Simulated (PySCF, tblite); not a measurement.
# C6H9BF radical: geometry, infrared bands and EPR parameters

Wanted: the infrared bands and EPR parameters of C6H9BF radical (`C=CCB/[C]=C\CF`), by calculation.

Programs: tblite 0.8.0 and PySCF 2.14.0, with density-fitted response routines of our own. Each step states its level of theory. These are calculated values for one molecule in the gas phase, unless marked as measured. Atoms count from 0, in the outputs and in this text.

## (1) The molecule as given

17 atoms, charge 0, multiplicity 2; geometry from: force field or distance geometry start.

Bonds of the start (Å): C0–C1 1.33, C1–C2 1.50, C2–B3 1.59, B3–C4 1.55, C4–C5 1.30, C5–C6 1.49, C6–F7 1.37, C0–H8 1.08, C0–H9 1.11, C1–H10 1.09, C2–H11 1.09, C2–H12 1.12, B3–H13 1.21, C5–H14 1.10, C6–H15 1.11, C6–H16 1.13.

## (2) Geometry optimisation with GFN2-xTB

What the job is given:

```
{"job": {"kind": "relax", "xc": "GFN2-xTB", "basis": "xTB"}, "charge": 0, "multiplicity": 2}
C     -3.208500     0.459900    -0.039400
C     -2.216800    -0.309400     0.404700
C     -0.793000     0.132700     0.249200
B      0.041500    -0.892700    -0.633200
C      1.176000    -0.363500    -1.541700
C      2.264200     0.112300    -1.007000
C      2.531100     0.189400     0.455500
F      2.098800    -0.923500     1.127800
H     -2.975200     1.402900    -0.518800
H     -4.261800     0.141100     0.084100
H     -2.459600    -1.257600     0.892900
H     -0.303900     0.357100     1.198400
H     -0.770500     1.091100    -0.336900
H      0.154600    -1.994200    -0.141600
H      3.042100     0.491600    -1.693200
H      3.631400     0.272300     0.579600
H      2.042700     1.102600     0.909700
```

Started as:

```sh
> OMP_NUM_THREADS=1 python probes_run.py task.json out
```

This one command runs all jobs of the session in turn.

What it wrote:

```text
step      E/eV     max force
  0    -631.68514    2.243
  1    -631.90960    1.461
  2    -632.02827    0.791
  3    -632.09381    0.955
  4    -632.15707    0.804
  5    -632.19180    0.509
  6    -632.22620    0.548
  7    -632.25804    0.568
  8    -632.28303    0.622
  9    -632.30867    0.528
 10    -632.33883    0.486
 11    -632.37508    0.696
 12    -632.41783    0.655
 13    -632.45525    0.461
 14    -632.48406    0.364
 15    -632.51296    0.425
 16    -632.53646    0.416
 17    -632.55411    0.367
 18    -632.57299    0.445
 19    -632.59417    0.474
 20    -632.61732    0.426
 21    -632.63632    0.284
 22    -632.64712    0.261
 23    -632.65506    0.297
 24    -632.66582    0.260
 25    -632.67418    0.221
 26    -632.67997    0.129
 27    -632.68349    0.147
 28    -632.68621    0.144
 29    -632.68867    0.138
 30    -632.69161    0.157
 31    -632.69431    0.138
 32    -632.69628    0.099
 33    -632.69776    0.086
 34    -632.69936    0.090
 35    -632.70140    0.096
 36    -632.70374    0.133
 37    -632.70596    0.128
 38    -632.70791    0.111
 39    -632.70972    0.101
 40    -632.71137    0.088
 41    -632.71278    0.093
 42    -632.71410    0.099
 43    -632.71570    0.092
 44    -632.71789    0.116
 45    -632.72058    0.140
 46    -632.72345    0.131
 47    -632.72644    0.140
 48    -632.73014    0.193
 49    -632.73562    0.249
 50    -632.74342    0.251
 51    -632.75118    0.180
 52    -632.75624    0.157
 53    -632.75683    0.307
 54    -632.76325    0.223
 55    -632.76669    0.137
 56    -632.77227    0.112
 57    -632.77344    0.106
 58    -632.77733    0.104
 59    -632.78027    0.118
 60    -632.78301    0.110
 61    -632.78467    0.142
 62    -632.78551    0.143
 63    -632.78775    0.091
 64    -632.79004    0.076
 65    -632.79217    0.070
 66    -632.79370    0.102
 67    -632.79538    0.122
 68    -632.79693    0.101
 69    -632.79865    0.060
 70    -632.79913    0.060
 71    -632.79961    0.064
 72    -632.80016    0.059
 73    -632.80065    0.057
 74    -632.80097    0.038
 75    -632.80115    0.043
 76    -632.80128    0.038
 77    -632.80142    0.033
 78    -632.80153    0.027
 79    -632.80162    0.026
 80    -632.80169    0.019
 81    -632.80176    0.019
 82    -632.80182    0.019
 83    -632.80189    0.020
 84    -632.80197    0.022
 85    -632.80209    0.033
 86    -632.80229    0.044
 87    -632.80262    0.051
 88    -632.80305    0.048
 89    -632.80339    0.038
 90    -632.80359    0.032
 91    -632.80375    0.025
 92    -632.80389    0.030
 93    -632.80399    0.020
 94    -632.80407    0.017
 95    -632.80412    0.013
 96    -632.80417    0.019
 97    -632.80421    0.018
 98    -632.80424    0.012
 99    -632.80427    0.014
100    -632.80431    0.016
101    -632.80437    0.024
102    -632.80446    0.023
103    -632.80453    0.018
104    -632.80458    0.017
105    -632.80462    0.015
106    -632.80468    0.022
107    -632.80476    0.022
108    -632.80484    0.019
109    -632.80490    0.022
110    -632.80495    0.022
111    -632.80502    0.023
112    -632.80511    0.025
113    -632.80519    0.019
114    -632.80522    0.011
115    -632.80524    0.012
116    -632.80526    0.013
117    -632.80530    0.014
118    -632.80534    0.016
119    -632.80539    0.017
120    -632.80543    0.018
121    -632.80548    0.021
122    -632.80553    0.019
123    -632.80557    0.012
124    -632.80559    0.008
```

Relaxation path: (not every step is listed)

```tsv
step	energy from step 0 (eV)	largest force (eV/Å)
0	0.0000	2.2434
1	-0.2245	1.4606
2	-0.3431	0.7914
3	-0.4087	0.9548
4	-0.4719	0.8042
5	-0.5067	0.5094
6	-0.5411	0.5479
7	-0.5729	0.5682
8	-0.5979	0.6225
19	-0.9090	0.4737
30	-1.0065	0.1568
41	-1.0276	0.0929
52	-1.0711	0.1570
63	-1.1026	0.0914
74	-1.1158	0.0377
85	-1.1169	0.0328
96	-1.1190	0.0193
107	-1.1196	0.0224
118	-1.1202	0.0157
119	-1.1202	0.0171
120	-1.1203	0.0185
121	-1.1203	0.0205
122	-1.1204	0.0191
123	-1.1204	0.0120
124	-1.1205	0.0083
```

Distances of close pairs at the start and the end, largest changes first:

```tsv
bond	before (Å)	after (Å)	change (Å)
B3–C4	1.547	1.459	-0.087
B3–H13	1.212	1.171	-0.040
C6–H16	1.131	1.097	-0.034
C2–H12	1.124	1.092	-0.031
C0–H9	1.107	1.077	-0.030
C5–C6	1.489	1.511	+0.023
C5–H14	1.104	1.088	-0.017
C2–B3	1.589	1.606	+0.017
```

The end geometry stands in the next job.

## (3) Vibrational analysis with GFN2-xTB

What the job is given:

```
{"job": {"kind": "ir", "xc": "GFN2-xTB", "basis": "xTB"}, "charge": 0, "multiplicity": 2}
C     -3.515471     0.310911    -0.280584
C     -2.575479    -0.379522     0.341427
C     -1.156225     0.050896     0.468943
B     -0.161774    -0.801061    -0.461256
C      1.175462    -0.270073    -0.705016
C      2.383639     0.189143    -0.780391
C      3.357096     0.315584     0.368643
F      2.791060    -0.029767     1.564856
H     -3.309702     1.267519    -0.733800
H     -4.530271    -0.041369    -0.358777
H     -2.812985    -1.339946     0.781037
H     -0.834689    -0.064728     1.507721
H     -1.060652     1.111147     0.224853
H     -0.497193    -1.829499    -0.910599
H      2.819891     0.522311    -1.719353
H      4.215954    -0.351203     0.216102
H      3.704342     1.351687     0.466286
```

What it wrote:

```text
mode    cm-1     km/mol
  1      -6.9      0.80
  2      40.3      1.52
  3      63.7      5.39
  4      79.0      4.29
  5     137.7      0.89
  6     190.4      2.12
  7     264.0      1.74
  8     291.4      3.51
  9     381.0      2.19
 10     439.6      2.38
 11     565.4      4.01
 12     595.6      8.24
 13     628.0     16.96
 14     683.0     15.38
 15     796.6    101.34
 16     851.2      9.28
 17     879.9     25.56
 18     893.4      1.40
 19     946.0      4.03
 20     956.7      1.05
 21     970.5     19.90
 22    1018.2     13.87
 23    1029.9     39.46
 24    1063.5     27.87
 25    1114.1     12.39
 26    1169.4     14.84
 27    1198.0      6.13
 28    1208.5      7.17
 29    1223.0      3.08
 30    1294.5      2.33
 31    1304.8     23.41
 32    1413.0      1.80
 33    1418.6      1.96
 34    1449.8      7.31
 35    1701.6      4.09
 36    1829.2     98.89
 37    2617.1    104.44
 38    2899.4     26.72
 39    2918.7     34.47
 40    2946.1     19.31
 41    2948.9     21.81
 42    2972.6     24.82
 43    3051.5     47.21
 44    3092.4     32.61
 45    3117.1     74.12
```

The strongest bands and the atoms that carry them (share of the mass-weighted mode):

```tsv
cm⁻¹	km/mol	atoms
797	101.3	C2 24 %, B3 20 %, H11 19 %, H13 15 %
1030	39.5	C6 20 %, H14 17 %, B3 17 %, F7 15 %
1829	98.9	C4 59 %, C5 35 %
2617	104.4	H13 92 %
2919	34.5	H16 78 %, H15 18 %
3052	47.2	H10 91 %
3092	32.6	H8 70 %, H9 25 %
3117	74.1	H9 67 %, H8 22 %
```

## (4) g tensor and hyperfine couplings: B3LYP/pcH-1

The job, as its differences from that of step 3:

```diff
@@ -1,2 +1,2 @@
-{"job": {"kind": "ir", "xc": "GFN2-xTB", "basis": "xTB"}, "charge": 0, "multiplicity": 2}
+{"job": {"kind": "epr", "basis": "pcH-1"}, "charge": 0, "multiplicity": 2}
 C     -3.515471     0.310911    -0.280584
```

Method: UKS B3LYP, pcH-1 on B C F H, non-relativistic, mean-field spin-orbit, GIAO.

What it wrote:

```text
UKS, coarse grid
  cycle   1  E = -358.57399360  |g| = 4.52e-01
  cycle   2  E = -358.50495070  |g| = 6.46e-01
  cycle   3  E = -358.66098551  |g| = 9.60e-02
  cycle   4  E = -358.66419074  |g| = 4.38e-02
  cycle   5  E = -358.66507501  |g| = 1.52e-02
  cycle   6  E = -358.66520832  |g| = 4.46e-03
  cycle   7  E = -358.66522779  |g| = 1.84e-03
  cycle   8  E = -358.66523421  |g| = 1.04e-03
  cycle   9  E = -358.66523604  |g| = 6.45e-04
UKS, final grid
  cycle   1  E = -358.66518028  |g| = 1.05e-03
  cycle   2  E = -358.66517902  |g| = 1.96e-03
  cycle   3  E = -358.66518100  |g| = 1.21e-04
  cycle   4  E = -358.66518105  |g| = 1.12e-04
  cycle   5  E = -358.66518107  |g| = 2.77e-05
  cycle   6  E = -358.66518107  |g| = 9.33e-06
E = -358.66518107 Eh   <S^2> = 0.7544 (exact 0.7500)
g shifts (ppm)      1          2          3
  rmc          -127       -127       -127
  gc             44         -1         30
  oz_so         -26         49        552
  total        -109        -79        455
hyperfine (MHz)  atom isotope    a_iso     a_fc   dipolar eigenvalues
    0   13C       1.26       1.26     -0.54     -0.04      0.57
    1   13C       3.09       3.09     -1.03     -1.00      2.03
    2   13C       6.69       6.69     -3.09     -2.04      5.13
    3   11B     -12.36     -12.36    -14.79     -7.33     22.13
    4   13C      38.60      38.60    -63.49    -54.96    118.45
    5   13C     -41.60     -41.60     -7.53      2.15      5.38
    6   13C      63.12      63.12     -6.63     -5.98     12.61
    7   19F      11.89      11.89     -5.15      0.82      4.33
    8    1H       0.35       0.35     -1.01     -0.54      1.55
    9    1H       1.72       1.72     -0.65     -0.54      1.19
   10    1H      -0.53      -0.53     -1.35     -0.91      2.26
   11    1H      24.06      24.06     -4.14     -2.36      6.50
   12    1H      17.80      17.80     -3.74     -1.31      5.05
   13    1H       6.75       6.75     -8.32     -3.42     11.74
   14    1H     136.67     136.67     -6.67     -1.35      8.02
   15    1H       5.69       5.69     -3.39     -1.26      4.65
   16    1H      -9.59      -9.59     -3.43     -2.49      5.92
```

It took 65 s on 1 thread of Arm Neoverse V2, shared host; peak memory 0.98 GiB.

Principal g values 2.00221, 2.00224, 2.00277; g(iso) = 2.00241, against 2.00232 for a free electron.

Mean a(iso) over the nuclei that a row names, and the largest dipolar term of the row (other rows stand at the frozen geometry):

```tsv
nuclei	isotope	a(iso) (MHz)	a(iso) (G, at g = 2.0023)	largest dipolar term (MHz)
H14	1H	136.7	48.8	8.0
C6	13C	63.1	22.5	12.6
C5	13C	-41.6	-14.8	-7.5
C4	13C	38.6	13.8	118.5
H11, H12	1H	20.9	7.5	6.5
B3	11B	-12.4	-4.4	22.1
F7	19F	11.9	4.2	-5.2
H13	1H	6.7	2.4	11.7
C2	13C	6.7	2.4	5.1
C1	13C	3.1	1.1	2.0
H15, H16	1H	-1.9	-0.7	5.9
H9	1H	1.7	0.6	1.2
C0	13C	1.3	0.4	0.6
H10	1H	-0.5	-0.2	2.3
```

Mulliken spin populations:

C0 0.00; C1 0.01; C2 -0.01; B3 0.18; C4 0.79; C5 -0.09; C6 0.05; F7 0.00; H8 0.00; H9 0.00; H10 0.00; H11 0.01; H12 0.01; H13 0.00; H14 0.06; H15 0.00; H16 0.00

In first order the couplings over 0.8 MHz of 1H, 11B, 19F give 576 distinct lines over 85.6 G, if the averaged nuclei exchange fast; the same motion can average rows kept apart here too.

The fields below are evaluated on a grid from the run's orbitals.

ELF in a plane through or near 8 of the atoms.

Ten even steps from ' ' (0.00) to '@' (1.00):
```
                                                        
                                                        
                                                        
                                                        
            ..==++--..      %%@@++                      
            --##%%##==    ::@@@@%%    ....              
            ..##==%%**    ::@@@@@@..::==::..            
        ::::..++**%%++      %%@@%%==++**--..            
        **##**--**::    ....++**..%%--==++::--==..      
      ..**%%%%++==::..====::**++..@@::++##++@@@@##      
        --++++==@@++##****==++##++==++%%::%%@@@@@@..    
          ....::**::######**::==::  --##--%%@@@@@@      
              --%%==**####**....    ..++++++%%%%++      
            ::@@@@@@====**++..      ..----::::::        
            **@@@@@@--..----          ......            
            ==@@@@%%..  ....                            
              ::++..                                    
                                                        
                                                        
                                                        
```
The map spans 14.3 Å across and 8.8 Å up, centred on the molecule. Atoms in the plane (x, y in Å): C1 (2.6, 0.4), C2 (1.1, 0.4), C5 (-2.4, -0.8), C6 (-3.4, 0.3), F7 (-2.8, 1.5), H9 (4.5, -0.3), H11 (0.8, 1.5), H14 (-2.8, -1.8).

log10 of the density (e/Å³) in the same plane.

Values, 10 rows by 14 columns:
```
-4.0 -4.0 -4.0 -4.0 -4.0 -4.0 -4.0 -4.0 -4.0 -4.0 -4.0 -4.0 -4.0 -4.0
-4.0 -4.0 -4.0 -4.0 -3.2 -4.0 -4.0 -3.6 -3.5 -4.0 -4.0 -4.0 -4.0 -4.0
-4.0 -4.0 -3.6 -1.7 -0.6 -1.4 -2.9 -1.8 -1.7 -2.3 -2.5 -3.4 -4.0 -4.0
-4.0 -3.8 -2.3 -0.9  1.3 -0.5 -2.1 -0.6 -0.4 -1.0 -1.4 -2.3 -3.4 -4.0
-4.0 -3.3 -1.3 -0.1  0.2 -1.0 -1.3 -0.3  0.4  0.2 -0.4 -1.2 -2.3 -3.9
-4.0 -3.3 -1.5 -0.3  0.2  0.0 -0.3 -0.4 -0.2 -0.2  0.7  0.4 -1.5 -3.4
-4.0 -4.0 -2.5 -1.4  0.1  0.0 -0.5 -1.2 -1.5 -1.2 -0.4 -0.8 -2.0 -3.7
-4.0 -4.0 -3.4 -1.7 -0.2 -1.0 -1.6 -2.1 -2.7 -2.2 -1.7 -2.2 -3.1 -4.0
-4.0 -4.0 -4.0 -2.9 -2.1 -2.5 -3.0 -3.4 -4.0 -3.7 -3.4 -3.8 -4.0 -4.0
-4.0 -4.0 -4.0 -4.0 -3.7 -4.0 -4.0 -4.0 -4.0 -4.0 -4.0 -4.0 -4.0 -4.0
```
The map spans 14.3 Å across and 8.8 Å up, centred on the molecule. Atoms in the plane (x, y in Å): C1 (2.6, 0.4), C2 (1.1, 0.4), C5 (-2.4, -0.8), C6 (-3.4, 0.3), F7 (-2.8, 1.5), H9 (4.5, -0.3), H11 (0.8, 1.5), H14 (-2.8, -1.8).

On the surface of density 0.002 e/bohr³ the electrostatic potential runs from -0.89 V near C0 to 1.38 V near H14.

The spin density lies nearest to C4 59 %; B3 17 %.

## (5) What came out

```
                                                                  quantity                  value
                                 strongest single infrared mode (GFN2-xTB)  2617 cm⁻¹, 104 km/mol
                                              zero-point energy (GFN2-xTB)          81.0 kcal/mol
                                                            g(iso) (B3LYP)                2.00241
                                                                      ⟨S²⟩     0.754 (exact 0.75)
                                        largest a(iso) (averaged by class)   1H on H14, 136.7 MHz
potential on the surface of density 0.002 e/bohr³, 1st and 99th percentile     -0.89 V and 1.38 V
```

The optimisation took 124 steps and gained 1.120 eV; among the close pairs (by a distance rule), B3–C4 changed most, from 1.547 to 1.459 Å. The lowest mode is slightly imaginary (7i cm⁻¹), a soft motion within the noise of the Hessian, so the minimum is not strictly shown. The strongest single mode, at 2617 cm⁻¹, moves mainly H13. GFN2-xTB is a fitted tight-binding method: band positions and strengths are rough. Its intensities can rank the bands wrongly. C4 carries the largest spin population, 0.79 e. The isotropic g lies 0.1 ppt above the free-electron value. These values are for one conformer; the search (at its own cheap level) found 2 more, at 0.22, 1.68 kcal/mol, and measured spectra average over such forms.
